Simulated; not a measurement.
# Rb3Ba: the cost of one run

Computed with an electronic-structure code (DFT PBE, scalar-relativistic, plane waves, PAW, unless a step's input says otherwise).

## 1. The starting structure

Symmetry: Fm-3m, No. 225, cubic system. The conventional cell has a = 11.029 Å, b = 11.029 Å, c = 11.029 Å, α = 90.00°, β = 90.00°, γ = 90.00°.

As a file:

```cif
data_structure
_symmetry_space_group_name_H-M 'P 1'
_symmetry_Int_Tables_number 1
_cell_length_a 7.7986
_cell_length_b 7.7986
_cell_length_c 7.7986
_cell_angle_alpha 60.000
_cell_angle_beta 60.000
_cell_angle_gamma 60.000
_cell_volume 335.38
loop_
_atom_site_label
_atom_site_type_symbol
_atom_site_fract_x
_atom_site_fract_y
_atom_site_fract_z
_atom_site_occupancy
Rb1 Rb 0.25000 0.25000 0.25000 1
Rb2 Rb 0.75000 0.75000 0.75000 1
Rb3 Rb 0.50000 0.50000 0.50000 1
Ba1 Ba 0.00000 0.00000 0.00000 1
```

The structure comes from the Materials Project (structure only).

## 2. A change within the space group

The change: strain xx, yy, zz, yz, xz, xy = -1.7, -1.7, -1.7, +0.0, +0.0, +0.0 %.

input.yaml reads:

```yaml
crystal:
  lattice:
    - [0.0, 5.419030361, 5.419030361]
    - [5.419030361, 0.0, 5.419030361]
    - [5.419030361, 5.419030361, 0.0]
  atoms:
    - { symbol: Rb, position: [0.25, 0.25, 0.25] }
    - { symbol: Rb, position: [0.75, 0.75, 0.75] }
    - { symbol: Rb, position: [0.5, 0.5, 0.5] }
    - { symbol: Ba, position: [0.0, 0.0, 0.0] }
basis:
  ecutwfc: 420
kpoints:
  mp_grid: { grid: [8, 8, 8] }
hamiltonian:
  xc: pbe
scf:
  occupations: { method: gaussian, width: 0.1 }
output:
  forces: true
  stress: true
  eigenvalues: true
```

On the command line:

```console
dft run input.yaml --threads 1 --pin off --max-ram 1331MiB --backend cpu --events-out ev --progress --plain --runs-dir out
```

Q: Estimate wall time and peak memory on 1 thread of an x86-64 CPU, shared host.

About 23 s, with a peak of 0.59 GiB.
